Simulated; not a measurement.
**Sc3PN2: from a guess to a relaxed structure**

Where does this trial cell of Sc3PN2 go when cell and atoms are let free?

Computed with an electronic-structure code (DFT PBE, scalar-relativistic, plane waves, PAW, unless a step's input says otherwise).

3 further runs of the same task are left out: 2 that didn't finish, 1 set aside as unsound or not needed.

## Step 1: Starting point

Symmetry: P-4m2, No. 115, tetragonal system. Conventional cell: a = 3.439 Å, b = 3.439 Å, c = 7.536 Å, α = 90.00°, β = 90.00°, γ = 90.00°. Sc (site symmetry -4m2) is surrounded by 4 P at 2.43 Å and 4 N at 2.64 Å. Sc (site symmetry 2mm) is surrounded by 5 N at 2.58 to 2.65 Å. Around P (site symmetry -4m2) lie 4 Sc at 2.43 Å. N (site symmetry 2mm) has 7 Sc at 2.58 to 2.65 Å and 2 P at 2.64 Å as nearest neighbours.

As a file:

```cif
data_structure
_symmetry_space_group_name_H-M 'P-4m2'
_symmetry_Int_Tables_number 115
_cell_length_a 3.4387
_cell_length_b 3.4387
_cell_length_c 7.5363
_cell_angle_alpha 90.000
_cell_angle_beta 90.000
_cell_angle_gamma 90.000
_cell_volume 89.11
loop_
_atom_site_label
_atom_site_type_symbol
_atom_site_symmetry_multiplicity
_atom_site_Wyckoff_symbol
_atom_site_fract_x
_atom_site_fract_y
_atom_site_fract_z
_atom_site_occupancy
Sc1 Sc 1 b 0.50000 0.50000 0.00000 1
Sc2 Sc 2 g 0.00000 0.50000 0.38200 1
P1 P 1 a 0.00000 0.00000 0.00000 1
N1 N 2 g 0.00000 0.50000 0.73400 1
```

The cell is invented: species swapped into a database cell of Hf2CuSb3 (P-4m2, No. 115), with N on the Hf sites, P on the Cu sites and Sc on the Sb sites. The dimensions are guesses.

## Step 2: Probe: one point on a coarse mesh

Contents of input.yaml:

```yaml
crystal:
  lattice:
    - [3.43866045, 0.0, 0.0]
    - [0.0, 3.43866045, 0.0]
    - [0.0, 0.0, 7.53627441]
  atoms:
    - { symbol: Sc, position: [0.5, 0.5, 0.0] }
    - { symbol: Sc, position: [0.0, 0.5, 0.382] }
    - { symbol: Sc, position: [0.5, 0.0, 0.618] }
    - { symbol: P, position: [0.0, 0.0, 0.0] }
    - { symbol: "N", position: [0.0, 0.5, 0.73400003] }
    - { symbol: "N", position: [0.5, 0.0, 0.26599997] }
basis:
  ecutwfc: 420
kpoints:
  mp_grid: { grid: [6, 6, 2] }
hamiltonian:
  xc: pbe
scf:
  occupations: { method: gaussian, width: 0.1 }
  lower_state_search: "off"
output:
  forces: true
  stress: true
  eigenvalues: true
```

Run with:

```console
> dft run input.yaml --threads 1 --pin off --max-ram 2560MiB --backend cpu --events-out ev --progress --plain --runs-dir out
```

Log, cut to the lines that bear on the results:

```text
Warning: RAYON_NUM_THREADS=1 ignored (pool sized by the plan → 1); use --threads N
[...]
Pseudopotentials: kind: paw
Pseudopotential: Sc, paw, valence charge 11, recommended cutoff 420 eV (normal), Sc.paw
Pseudopotential: P, paw, valence charge 5, recommended cutoff 420 eV (normal), P.paw
Pseudopotential: N, paw, valence charge 5, recommended cutoff 420 eV (normal), N.paw
Functional definition: PBE
[...]
Crystal: 6 atoms, lattice volume = 89.112 Å³
Basis set: ecut = 420 eV, 1725 PW (Γ), exchange–correlation on 48×48×108 points (8 copies of the dense FFT grid, shifted against one another)
Bands: 30, of which v1, the nominal top of the filled ones, is band 24 counted from 1 (23 counted from 0)
Symmetry: 8 space group operations
[...]
SCF converged after 8 iterations
Free energy (F): -7933.943958 eV
[...]
E sigma→0 (E₀):  -7933.935173 eV
Entropy (-TS):   -0.017572 eV (-2.929 meV/atom)
Fermi energy:    10.957123 eV
[...]
--- Forces (eV/Å), atoms counted from 1 ---
  atom   1  Sc    -0.00000000     0.00000000     0.00000000
  atom   2  Sc    -0.00000000     0.00000000    -2.49069743
  atom   3  Sc     0.00000000     0.00000000     2.49069743
  atom   4  P      0.00000000     0.00000000     0.00000000
  atom   5  N      0.00000000     0.00000000    -2.62890715
  atom   6  N     -0.00000000     0.00000000     2.62890715
[...]
--- Stress (GPa, compression-positive) ---
       -3.189706       0.000000       0.000000
        0.000000      -3.189706       0.000000
        0.000000       0.000000     -18.545714
  P = ⅓ Tr σ = -8.3084 GPa (-83.084 kbar)
--- Band table (eV; the first three rows and the last of 20) ---
[...]
```

Wall time 8.7 s (1 thread of Intel Xeon at 2.70GHz, shared host); peak memory 0.35 GiB.

Read-out: pressure -8.3 GPa, largest force 2.63 eV/Å, gap on this mesh none (metal). A guess like this is first relaxed loosely on the coarse mesh.

## Step 3: Spin check on a coarse mesh

input.yaml, as its differences from that of step 2:

```diff
@@ -10,4 +10,4 @@
     - { symbol: P, position: [0.0, 0.0, 0.0] }
-    - { symbol: "N", position: [0.0, 0.5, 0.73400003] }
-    - { symbol: "N", position: [0.5, 0.0, 0.26599997] }
+    - { symbol: "N", position: [0.0, 0.5, 0.73400003], spin: 1.0 }
+    - { symbol: "N", position: [0.5, 0.0, 0.26599997], spin: 1.0 }
 basis:
@@ -25 +25,4 @@
   eigenvalues: true
+  populations: true
+magnetization:
+  spin_polarized: true
```

Run with:

```console
> dft run input.yaml --threads 1 --pin off --max-ram 2560MiB --backend cpu --events-out ev --progress --plain --runs-dir out
```

Log:

```text
Warning: RAYON_NUM_THREADS=1 ignored (pool sized by the plan → 1); use --threads N
Engine: dft, x86_64-unknown-linux-gnu
[... 5 set-up lines as earlier in the session ...]
  parameter kappa = 0.804
  parameter beta = 0.06672455060314922
  exchange = pbe_x(kappa = kappa, mu = beta*pi^2/3)
  correlation = pbe_c(beta = beta)
Crystal: 6 atoms, lattice volume = 89.112 Å³
Basis set: ecut = 420 eV, 1725 PW (Γ), exchange–correlation on 48×48×108 points (8 copies of the dense FFT grid, shifted against one another)
Bands: 31, of which v1, the nominal top of the filled ones, is band 24 counted from 1 (23 counted from 0)
[... 1 set-up line as earlier in the session ...]
Space group: P-4m2 (ITA 115), of the structure as read, at distance tolerance 4.5e-5 Å
Magnetic group: BNS 115.283 (UNI 943), of the structure as read, at distance tolerance 4.5e-5 Å
k-points: 20 of 72
Non-local potential: Sc, projectors of the file, l = 0: 3, l = 1: 2, l = 2: 3, l = 3: 1
Non-local potential: P, projectors of the file, l = 0: 2, l = 1: 2, l = 2: 2
Non-local potential: N, projectors of the file, l = 0: 2, l = 1: 2, l = 2: 1
PAW form: soft (Blöchl's): semilocal exchange-correlation on the pseudo side does not see the compensation charge
PAW one-centre angular grid: Sc, 590 points (default); XC on 64 Gauss nodes
PAW one-centre angular grid: P, 110 points (default); XC on 64 Gauss nodes
PAW one-centre angular grid: N, 110 points (default); XC on 64 Gauss nodes
Initial density: superposition of atomic densities (chi_scale 0.1, normalization cell, long waves kept (reshape's long-wave potential 0.09 eV rms))
Starting moments: Σ|m| = 2 μB on 2 of 6 sites
Initial wavefunctions: pseudopotential atomic-orbital guess
Functional: x = pbe(κ = 0.804, μ = 0.2195149727645171), c = pbe(β = 0.06672455060314922)
SCF iter   1: F=—  HF=-7934.805091 eV  |F-HF|=—  |Δ(HF+E_count)|=         —  Δρ=5.94e-2 (↑5.94e-2 ↓2.69e-2)  dr2=8.16e0  dr2_m=4.45e-1  M=0.405 μB ∫|m|=0.915 μB  β_m=0.30  ethr=3.10e-3  ⟨swp⟩=6.0  Hψ=5358  notcnv=0
preconditioner: auto → Kerker (q_TF=auto, 2.461 Å⁻¹)  [metal: Δε(μ)=0.024 eV  Ē_g=6.523 eV  σ=0.100 eV  W_gap=0.14  n_scr=16 (ndim 8)  ℏωp=19.3 eV  f_vac=0.000  D(μ)=3.22/eV (n_scr^D=26)]
spin=Collinear: Kerker preconditioning applied to the charge; magnetization (m = ρ↑ − ρ↓) channel mixes plain (no charge-response kernel on spin).
SCF iter   2: F=—  HF=-7933.924292 eV  |F-HF|=—  |Δ(HF+E_count)|=   8.81e-1  Δρ=2.82e-2 (↑2.82e-2 ↓2.10e-2)  dr2=1.11e0  dr2_m=3.17e-1  M=0.210 μB ∫|m|=0.729 μB  β_m=0.30  ethr=3.10e-3  ⟨swp⟩=2.9  Hψ=2310  notcnv=0  defer=73
SCF iter   3: F=—  HF=-7933.896990 eV  |F-HF|=—  |Δ(HF+E_count)|=   2.73e-2  Δρ=1.90e-2 (↑1.86e-2 ↓1.90e-2)  dr2=5.12e-1  dr2_m=2.06e-1  M=0.134 μB ∫|m|=0.620 μB  β_m=0.30  ethr=2.31e-3  ⟨swp⟩=2.0  Hψ=1410  notcnv=0  defer=73
SCF iter   4: F=—  HF=-7933.835188 eV  |F-HF|=—  |Δ(HF+E_count)|=   6.18e-2  Δρ=1.35e-2 (↑1.26e-2 ↓1.35e-2)  dr2=4.48e-2  dr2_m=1.33e-1  M=0.082 μB ∫|m|=0.530 μB  β_m=0.30  ethr=1.07e-3  ⟨swp⟩=2.9  Hψ=1945  notcnv=0  defer=78
SCF iter   5: F=—  HF=-7933.871295 eV  |F-HF|=—  |Δ(HF+E_count)|=   3.61e-2  Δρ=1.08e-2 (↑1.00e-2 ↓1.08e-2)  dr2=7.70e-3  dr2_m=8.64e-2  M=0.032 μB ∫|m|=0.468 μB  β_m=0.30  ethr=9.34e-5  ⟨swp⟩=2.4  Hψ=2016  notcnv=0  defer=80
SCF iter   6: F=—  HF=-7933.897369 eV  |F-HF|=—  |Δ(HF+E_count)|=   2.61e-2  Δρ=8.34e-3 (↑8.33e-3 ↓8.34e-3)  dr2=2.29e-3  dr2_m=5.60e-2  M=-0.001 μB ∫|m|=0.415 μB  β_m=0.30  ethr=1.60e-5  ⟨swp⟩=2.0  Hψ=1551  notcnv=0  defer=80
SCF iter   7: F=—  HF=-7933.913775 eV  |F-HF|=—  |Δ(HF+E_count)|=   1.64e-2  Δρ=6.76e-3 (↑6.76e-3 ↓6.60e-3)  dr2=1.30e-4  dr2_m=3.64e-2  M=-0.027 μB ∫|m|=0.371 μB  β_m=0.30  ethr=4.78e-6  ⟨swp⟩=2.0  Hψ=1730  notcnv=0  defer=80
Mixer restart at iter 7: flushing history
spin-set hold released at iteration 7 (site moments contracting): the magnetisation degrees of freedom join the quasi-Newton model from the next iteration; the mixer history was flushed
SCF iter   8: F=—  HF=-7933.924136 eV  |F-HF|=—  |Δ(HF+E_count)|=   1.04e-2  Δρ=5.42e-3 (↑5.40e-3 ↓5.42e-3)  dr2=4.88e-5  dr2_m=2.39e-2  M=-0.048 μB ∫|m|=0.335 μB  β_m=0.51  ethr=2.70e-7  ⟨swp⟩=2.7  Hψ=1744  notcnv=0  defer=80
SCF iter   9: F=—  HF=-7933.942825 eV  |F-HF|=—  |Δ(HF+E_count)|=   1.87e-2  Δρ=1.60e-3 (↑1.60e-3 ↓9.68e-4)  dr2=6.62e-4  dr2_m=1.33e-3  M=-0.113 μB ∫|m|=0.207 μB  β_m=0.58  ethr=1.02e-7  ⟨swp⟩=3.6  Hψ=2777  notcnv=0  defer=79
[... 28 lines left out ...]
SCF iter  38: F=—  HF=-7933.944026 eV  |F-HF|=—  |Δ(HF+E_count)|=   3.90e-5  Δρ=1.82e-5 (↑1.82e-5 ↓1.82e-5)  dr2=8.72e-9  dr2_m=2.69e-7  M=-0.151 μB ∫|m|=0.183 μB  ethr=1.50e-11  ⟨swp⟩=5.5  Hψ=7012  notcnv=0
Mixer restart at iter 38: flushing history
iteration 38: the SCF's residuals had fallen too slowly under its mixing. It goes on by minimising its free energy, and can end on another state than longer mixing would; under `scf.algorithm: density_mixing` no SCF does so, but by `scf.convergence.dm_fallback`
SCF iter  39: F=—  HF=-7933.944033 eV  |F-HF|=—  |Δ(HF+E_count)|=   7.45e-6  Δρ=2.00e-5 (↑1.69e-5 ↓2.00e-5)  dr2=9.61e-8  dr2_m=2.72e-7  M=-0.163 μB ∫|m|=0.196 μB  ethr=1.50e-11  ⟨swp⟩=4.1  Hψ=10094  notcnv=0
SCF iter  40: F=—  HF=-7933.946998 eV  |F-HF|=—  |Δ(HF+E_count)|=   2.96e-3  Δρ=5.81e-4 (↑5.81e-4 ↓4.74e-4)  dr2=3.67e-3  dr2_m=3.52e-5  M=-0.633 μB ∫|m|=0.773 μB  ethr=1.50e-11  ⟨swp⟩=7.0  Hψ=8190  notcnv=0
SCF iter  41: F=—  HF=-7933.946802 eV  |F-HF|=—  |Δ(HF+E_count)|=   1.96e-4  Δρ=2.11e-4 (↑2.11e-4 ↓1.27e-4)  dr2=2.53e-4  dr2_m=1.25e-5  M=-0.639 μB ∫|m|=0.784 μB  ethr=1.50e-11  ⟨swp⟩=5.3  Hψ=6696  notcnv=0
SCF iter  42: F=—  HF=-7933.947172 eV  |F-HF|=—  |Δ(HF+E_count)|=   3.70e-4  Δρ=1.10e-4 (↑4.67e-5 ↓1.10e-4)  dr2=1.76e-5  dr2_m=2.27e-6  M=-0.702 μB ∫|m|=0.863 μB  ethr=1.50e-11  ⟨swp⟩=5.4  Hψ=6951  notcnv=0
SCF iter  43: F=—  HF=-7933.947184 eV  |F-HF|=—  |Δ(HF+E_count)|=   1.22e-5  Δρ=2.66e-5 (↑2.66e-5 ↓2.26e-5)  dr2=2.79e-6  dr2_m=2.83e-8  M=-0.714 μB ∫|m|=0.881 μB  ethr=1.50e-11  ⟨swp⟩=4.0  Hψ=5963  notcnv=0
SCF iter  44: F=—  HF=-7933.947184 eV  |F-HF|=—  |Δ(HF+E_count)|=   3.81e-7  Δρ=8.39e-6 (↑7.96e-6 ↓8.39e-6)  dr2=6.99e-7  dr2_m=2.68e-9  M=-0.714 μB ∫|m|=0.881 μB  ethr=1.50e-11  ⟨swp⟩=2.4  Hψ=4444  notcnv=0
SCF iter  45: F=—  HF=-7933.947184 eV  |F-HF|=—  |Δ(HF+E_count)|=   5.78e-8  Δρ=2.07e-6 (↑2.07e-6 ↓1.62e-6)  dr2=1.05e-8  dr2_m=7.67e-10  M=-0.714 μB ∫|m|=0.881 μB  ethr=1.50e-11  ⟨swp⟩=2.0  Hψ=3764  notcnv=0
SCF iter  46: F=-7933.947184 eV  HF=-7933.947184 eV  |F-HF|=6.82e-10  |Δ(HF+E_count)|=   7.14e-9  Δρ=4.88e-7 (↑4.88e-7 ↓4.77e-7)  dr2=9.10e-10  dr2_m=4.11e-11  M=-0.715 μB ∫|m|=0.882 μB  ethr=1.50e-11  ⟨swp⟩=1.8  Hψ=3660  notcnv=0
Error: SIGTERM received: cancelled by the caller after 46 completed SCF iterations
```

Wall time 2.3 min (1 thread of Intel Xeon at 2.70GHz, shared host).

It was stopped at the time limit.

(Continued in part 2 of 3.)
